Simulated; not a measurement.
# Bi2B3Br: a trial structure relaxed

The task: take a trial cell of Bi2B3Br to zero force and stress.

Computed with an electronic-structure code (DFT PBE, scalar-relativistic, plane waves, PAW, unless a step's input says otherwise).

### Step 1. The structure to begin with

The structure is tetragonal, space group P-4m2 (No. 115). Conventional cell: a = 3.767 Å, b = 3.767 Å, c = 8.314 Å, α = 90.00°, β = 90.00°, γ = 90.00°. Around B (site symmetry -4m2) lie 4 Br at 2.66 Å and 4 Bi at 2.89 Å. B (site symmetry 2mm) is surrounded by 5 Bi at 2.84 to 2.93 Å. Bi (site symmetry 2mm) has 7 B at 2.84 to 2.93 Å and 2 Br at 2.89 Å as nearest neighbours. Around Br (site symmetry -4m2) lie 4 B at 2.66 Å and 4 Bi at 2.89 Å.

Structure file:

```
CELL_PARAMETERS angstrom
3.76669 0.00000 0.00000
0.00000 3.76669 0.00000
0.00000 0.00000 8.31369
ATOMIC_POSITIONS crystal
B 0.50000 0.50000 0.00000
B 0.00000 0.50000 0.38350
B 0.50000 0.00000 0.61650
Bi 0.00000 0.50000 0.73650
Bi 0.50000 0.00000 0.26350
Br 0.00000 0.00000 0.00000
```

Recipe of the guess: species swapped into a database cell of Zr2CuSb3 (P-4m2, No. 115), with Bi on the Zr sites, Br on the Cu sites and B on the Sb sites. Its size is a rough estimate.

### Step 2. A first look at the guess

File input.yaml:

```yaml
crystal:
  lattice:
    - [3.76668958, 0.0, 0.0]
    - [0.0, 3.76668958, 0.0]
    - [0.0, 0.0, 8.31369296]
  atoms:
    - { symbol: B, position: [0.5, 0.5, 0.0] }
    - { symbol: B, position: [0.0, 0.5, 0.38350001] }
    - { symbol: B, position: [0.5, 0.0, 0.61649999] }
    - { symbol: Bi, position: [0.0, 0.5, 0.73650002] }
    - { symbol: Bi, position: [0.5, 0.0, 0.26349998] }
    - { symbol: Br, position: [0.0, 0.0, 0.0] }
basis:
  ecutwfc: 420
kpoints:
  mp_grid: { grid: [4, 4, 2] }
hamiltonian:
  xc: pbe
scf:
  occupations: { method: gaussian, width: 0.1 }
  lower_state_search: "off"
output:
  forces: true
  stress: true
  eigenvalues: true
```

Command:

```sh
> dft run input.yaml --threads 1 --pin off --max-ram 2560MiB --backend cpu --events-out ev --progress --plain --runs-dir out
```

Output, shortened:

```text
Warning: RAYON_NUM_THREADS=1 ignored (pool sized by the plan → 1); use --threads N
[...]
Pseudopotentials: kind: paw
Pseudopotential: B, paw, valence charge 3, recommended cutoff 420 eV (normal), B.paw
Pseudopotential: Bi, paw, valence charge 15, recommended cutoff 420 eV (normal), Bi.paw
Pseudopotential: Br, paw, valence charge 7, recommended cutoff 420 eV (normal), Br.paw
Functional definition: PBE
[...]
Crystal: 6 atoms, lattice volume = 117.954 Å³
Basis set: ecut = 420 eV, 2315 PW (Γ), exchange–correlation on 54×54×120 points (8 copies of the dense FFT grid, shifted against one another)
Bands: 29, of which v1, the nominal top of the filled ones, is band 23 counted from 1 (22 counted from 0)
Symmetry: 8 space group operations
[...]
SCF converged after 7 iterations
Free energy (F): -28033.115870 eV
[...]
E sigma→0 (E₀):  -28033.104597 eV
Entropy (-TS):   -0.022546 eV (-3.758 meV/atom)
Fermi energy:    9.266169 eV
[...]
--- Forces (eV/Å), atoms counted from 1 ---
  atom   1  B      0.00000000    -0.00000000    -0.00000000
  atom   2  B      0.00000000    -0.00000000     0.44139049
  atom   3  B      0.00000000     0.00000000    -0.44139049
  atom   4  Bi     0.00000000     0.00000000    -2.99920184
  atom   5  Bi     0.00000000     0.00000000     2.99920184
  atom   6  Br    -0.00000000     0.00000000     0.00000000
[...]
--- Stress (GPa, compression-positive) ---
       -0.193664       0.000000      -0.000000
        0.000000      -0.193664       0.000000
       -0.000000       0.000000       4.747451
  P = ⅓ Tr σ = 1.4534 GPa (14.534 kbar)
--- Band table (eV; the first three rows and the last of 12) ---
[...]
```

Wall time 2.9 s (1 thread of Arm Neoverse V2, shared host); peak memory 0.32 GiB.

The probe gives pressure 1.5 GPa, largest force 3.00 eV/Å, gap on this mesh none (metal). A cheap, loose relaxation comes first.

(Part 1 of 3 ends here.)
